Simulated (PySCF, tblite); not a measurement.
**C2H2BFO2+ (doublet): geometry, infrared bands and EPR parameters**

Aim: predict the infrared bands and EPR parameters of C2H2BFO2+ (doublet) (`FB1O[CH][CH+]O1`).

Computed with tblite 0.8.0 and PySCF 2.14.0, with density-fitted response routines of our own, on a single molecule in the gas phase. Atoms count from 0, in the outputs and in this text.

## Step 1: The molecule as given

8 atoms, charge 1, multiplicity 2; geometry from: force field or distance geometry start.

Bonds of the start (Å): F0–B1 1.45, B1–O2 1.49, O2–C3 1.42, C3–C4 1.48, C4–O5 1.38, O5–B1 1.46, C3–H6 1.11, C4–H7 1.10.

## Step 2: Relaxing the molecule with GFN2-xTB

What the job is given:

```
{"job": {"kind": "relax", "xc": "GFN2-xTB", "basis": "xTB"}, "charge": 1, "multiplicity": 2}
F     -2.099000     0.542100    -0.437300
B     -0.939100     0.707400     0.411700
O     -0.476100    -0.469000     1.191600
C      0.318300    -1.037800     0.167700
C      1.124500     0.158000    -0.169800
O      0.299800     1.258100    -0.123800
H     -0.408700    -1.285400    -0.638300
H      2.189500     0.136000    -0.426400
```

Run with:

```
OMP_NUM_THREADS=1 python probes_run.py task.json out
```

The driver reads the jobs from task.json and runs them one after another.

The program printed:

```text
step      E/eV     max force
  0    -511.30027    4.706
  1    -512.20405    3.065
  2    -512.42834    7.504
  3    -512.83740    1.737
  4    -512.96150    1.674
  5    -513.35943    1.800
  6    -513.60241    2.861
  7    -513.90154    3.406
  8    -514.30985    3.355
  9    -514.83777    2.648
 10    -515.24043    1.853
 11    -515.42526    1.427
 12    -515.61061    1.466
 13    -515.69729    1.190
 14    -515.76374    1.790
 15    -515.84087    0.753
 16    -515.87333    0.626
 17    -515.93444    0.817
 18    -515.95302    0.464
 19    -515.97945    0.392
 20    -515.99957    0.456
 21    -516.01638    0.439
 22    -516.02989    0.302
 23    -516.03607    0.178
 24    -516.03843    0.143
 25    -516.04001    0.144
 26    -516.04105    0.104
 27    -516.04176    0.072
 28    -516.04223    0.057
 29    -516.04254    0.050
 30    -516.04274    0.041
 31    -516.04282    0.027
 32    -516.04286    0.017
 33    -516.04288    0.013
 34    -516.04289    0.008
```

The steps of the relaxation: (not every step is listed)

| step | energy from step 0 (eV) | largest force (eV/Å) |
| --- | --- | --- |
| 0 | 0.0000 | 4.7057 |
| 1 | -0.9038 | 3.0653 |
| 2 | -1.1281 | 7.5040 |
| 3 | -1.5371 | 1.7370 |
| 4 | -1.6612 | 1.6737 |
| 5 | -2.0592 | 1.7999 |
| 6 | -2.3021 | 2.8608 |
| 7 | -2.6013 | 3.4062 |
| 8 | -3.0096 | 3.3549 |
| 10 | -3.9402 | 1.8528 |
| 12 | -4.3103 | 1.4664 |
| 14 | -4.4635 | 1.7905 |
| 16 | -4.5731 | 0.6259 |
| 18 | -4.6528 | 0.4640 |
| 20 | -4.6993 | 0.4561 |
| 22 | -4.7296 | 0.3015 |
| 24 | -4.7382 | 0.1431 |
| 26 | -4.7408 | 0.1039 |
| 28 | -4.7420 | 0.0569 |
| 29 | -4.7423 | 0.0504 |
| 30 | -4.7425 | 0.0414 |
| 31 | -4.7425 | 0.0269 |
| 32 | -4.7426 | 0.0174 |
| 33 | -4.7426 | 0.0133 |
| 34 | -4.7426 | 0.0082 |

Close pairs (by a distance rule), those that changed most:

| bond | before (Å) | after (Å) | change (Å) |
| --- | --- | --- | --- |
| F0–B1 | 1.447 | 1.274 | -0.173 |
| O2–C3 | 1.415 | 1.293 | -0.123 |
| C4–O5 | 1.376 | 1.293 | -0.083 |
| B1–O2 | 1.485 | 1.415 | -0.071 |
| C3–C4 | 1.481 | 1.425 | -0.056 |
| B1–O5 | 1.458 | 1.415 | -0.043 |
| C3–H6 | 1.113 | 1.084 | -0.029 |
| C4–H7 | 1.096 | 1.085 | -0.011 |

The next job starts from the end point, and lists it.

## Step 3: Infrared spectrum with GFN2-xTB

What the job is given:

```
{"job": {"kind": "ir", "xc": "GFN2-xTB", "basis": "xTB"}, "charge": 1, "multiplicity": 2}
F     -2.068894     1.468538     0.370115
B     -1.040813     0.739806     0.184386
O     -0.973330    -0.668984     0.296443
C      0.241050    -1.023226     0.031201
C      1.011929     0.138870    -0.264222
O      0.254679     1.182377    -0.172843
H      0.525736    -2.069175     0.059747
H      2.058700     0.241207    -0.529391
```

The program printed:

```text
mode    cm-1     km/mol
  1     215.8      0.03
  2     333.8      5.48
  3     487.9      0.00
  4     584.3      1.12
  5     604.1     94.16
  6     763.2     72.32
  7     788.7     13.34
  8     806.7      1.56
  9     834.7      0.01
 10     919.7    121.62
 11    1030.5      2.18
 12    1090.5     21.47
 13    1256.3    101.67
 14    1338.2    167.53
 15    1390.6     21.28
 16    1487.8    301.48
 17    3031.0    123.90
 18    3049.6    106.65
```

The strongest bands and the atoms that carry them (share of the mass-weighted mode):

| cm⁻¹ | km/mol | atoms |
| --- | --- | --- |
| 604 | 94.2 | B1 64 %, O2 15 %, O5 15 % |
| 763 | 72.3 | H6 41 %, H7 40 % |
| 920 | 121.6 | C3 19 %, C4 19 %, O5 18 %, O2 18 % |
| 1256 | 101.7 | C3 29 %, C4 29 %, H6 11 %, H7 11 % |
| 1338 | 167.5 | C4 29 %, C3 29 %, O5 16 %, O2 16 % |
| 1488 | 301.5 | B1 74 %, F0 25 % |
| 3031 | 123.9 | H7 54 %, H6 38 % |
| 3050 | 106.7 | H6 53 %, H7 38 % |

## Step 4: EPR parameters: B3LYP/pcH-1

Same as in step 3 but for these lines:

```diff
@@ -1,2 +1,2 @@
-{"job": {"kind": "ir", "xc": "GFN2-xTB", "basis": "xTB"}, "charge": 1, "multiplicity": 2}
+{"job": {"kind": "epr", "basis": "pcH-1"}, "charge": 1, "multiplicity": 2}
 F     -2.068894     1.468538     0.370115
```

With the program's defaults for keys left out, this is: UKS B3LYP, pcH-1 on B C F H O, non-relativistic, mean-field spin-orbit, GIAO.

The program printed:

```text
UKS, coarse grid
  cycle   1  E = -352.22631487  |g| = 6.22e-01
  cycle   2  E = -351.92281343  |g| = 1.13e+00
  cycle   3  E = -352.35686259  |g| = 7.91e-02
  cycle   4  E = -352.35922940  |g| = 3.40e-02
  cycle   5  E = -352.35962851  |g| = 1.64e-02
  cycle   6  E = -352.35970159  |g| = 2.63e-03
  cycle   7  E = -352.35970421  |g| = 7.03e-04
UKS, final grid
  cycle   1  E = -352.35959690  |g| = 7.65e-04
  cycle   2  E = -352.35959673  |g| = 1.09e-03
  cycle   3  E = -352.35959711  |g| = 1.61e-04
  cycle   4  E = -352.35959712  |g| = 3.39e-05
  cycle   5  E = -352.35959712  |g| = 2.61e-05
E = -352.35959712 Eh   <S^2> = 0.7516 (exact 0.7500)
g shifts (ppm)      1          2          3
  rmc          -196       -196       -196
  gc             -3         52         37
  oz_so         -25       1460       2317
  total        -225       1316       2158
hyperfine (MHz)  atom isotope    a_iso     a_fc   dipolar eigenvalues
    0   19F      22.43      22.43    -54.80    -51.50    106.30
    1   11B      -2.13      -2.13     -4.64     -2.67      7.31
    2   17O      -8.95      -8.95    -38.73     19.13     19.60
    3   13C      22.29      22.29    -36.61    -34.16     70.77
    4   13C      22.33      22.33    -36.63    -34.18     70.80
    5   17O      -8.96      -8.96    -38.75     19.14     19.61
    6    1H     -34.03     -34.03    -17.17     -4.17     21.34
    7    1H     -34.05     -34.05    -17.17     -4.17     21.34
```

It took 17 s on 1 thread of Arm Neoverse V2, shared host; peak memory 0.6 GiB.

Principal g values 2.00209, 2.00364, 2.00448; g(iso) = 2.00340, against 2.00232 for a free electron.

Mean a(iso) over the nuclei that a row names, and the largest dipolar term of the row (other rows stand at the frozen geometry):

| nuclei | isotope | a(iso) (MHz) | a(iso) (G, at g = 2.0023) | largest dipolar term (MHz) |
| --- | --- | --- | --- | --- |
| H6, H7 | 1H | -34.0 | -12.1 | 21.3 |
| F0 | 19F | 22.4 | 8.0 | 106.3 |
| C3, C4 | 13C | 22.3 | 8.0 | 70.8 |
| O2, O5 | 17O | -9.0 | -3.2 | -38.7 |
| B1 | 11B | -2.1 | -0.8 | 7.3 |

Mulliken spin populations:

| atom | value (e) |
| --- | --- |
| F0 | 0.02 |
| B1 | 0.06 |
| O2 | 0.09 |
| C3 | 0.39 |
| C4 | 0.39 |
| O5 | 0.09 |
| H6 | -0.02 |
| H7 | -0.02 |

In first order the couplings over 0.8 MHz of 1H, 19F, 11B give 24 distinct lines over 34.6 G, if the averaged nuclei exchange fast; the same motion can average rows kept apart here too.

Orbitals, density, ELF and potential are computed afterwards from the orbital file.

ELF in a plane through or near 8 of the atoms.

Values, 10 rows by 14 columns:
```
0.00 0.00 0.00 0.00 0.00 0.00 0.00 0.00 0.00 0.00 0.00 0.00 0.00 0.00
0.00 0.00 0.00 0.00 0.00 0.00 0.00 0.01 0.01 0.00 0.00 0.00 0.00 0.00
0.00 0.00 0.00 0.04 0.97 0.89 0.02 0.61 0.62 0.09 0.00 0.00 0.00 0.00
0.00 0.00 0.00 0.61 1.00 1.00 0.34 0.80 0.86 0.09 0.07 0.06 0.00 0.00
0.00 0.00 0.00 0.04 0.66 0.72 0.19 0.73 0.87 0.26 0.82 0.62 0.05 0.00
0.00 0.00 0.00 0.00 0.06 0.60 0.76 0.19 0.17 0.18 0.44 0.78 0.07 0.00
0.00 0.00 0.00 0.40 0.99 0.99 0.41 0.50 0.77 0.11 0.44 0.31 0.01 0.00
0.00 0.00 0.00 0.27 0.99 0.98 0.07 0.82 0.82 0.12 0.00 0.00 0.00 0.00
0.00 0.00 0.00 0.00 0.22 0.24 0.00 0.17 0.20 0.01 0.00 0.00 0.00 0.00
0.00 0.00 0.00 0.00 0.00 0.00 0.00 0.00 0.00 0.00 0.00 0.00 0.00 0.00
```
The map spans 10.3 Å across and 8.0 Å up, centred on the molecule. Atoms in the plane (x, y in Å): F0 (2.6, 0.0), B1 (1.3, 0.0), O2 (0.4, -1.1), C3 (-0.8, -0.7), C4 (-0.8, 0.7), O5 (0.4, 1.1), H6 (-1.6, -1.4), H7 (-1.6, 1.4).

On the surface of density 0.002 e/bohr³ the electrostatic potential runs from 3.44 V near F0 to 7.91 V near B1.

The spin density lies nearest to C3, C4 about 31 % each; O2, O5 about 11 % each.

## Step 5: What came out

| quantity | value |
| --- | --- |
| strongest single infrared mode (GFN2-xTB) | 1488 cm⁻¹, 301 km/mol |
| zero-point energy (GFN2-xTB) | 28.6 kcal/mol |
| g(iso) (B3LYP) | 2.00340 |
| ⟨S²⟩ | 0.752 (exact 0.75) |
| largest a(iso) (averaged by class) | 1H on H6, H7, -34.0 MHz |

In words: Over 34 steps the energy fell by 4.743 eV; of the close pairs, F0–B1 changed most, 1.447 to 1.274 Å. All 18 modes are real, so the xTB geometry is a minimum. The strongest single mode, at 1488 cm⁻¹, moves mainly B1. GFN2-xTB is a fitted tight-binding method: band positions and strengths are rough. Its intensities can rank the bands wrongly. The largest spin populations lie on C4 (0.39 e), C3 (0.39 e). The isotropic g lies 1.1 ppt above the free-electron value. The conformer search found further structures of the same energy, which may be mirror or relabelled copies of this one.
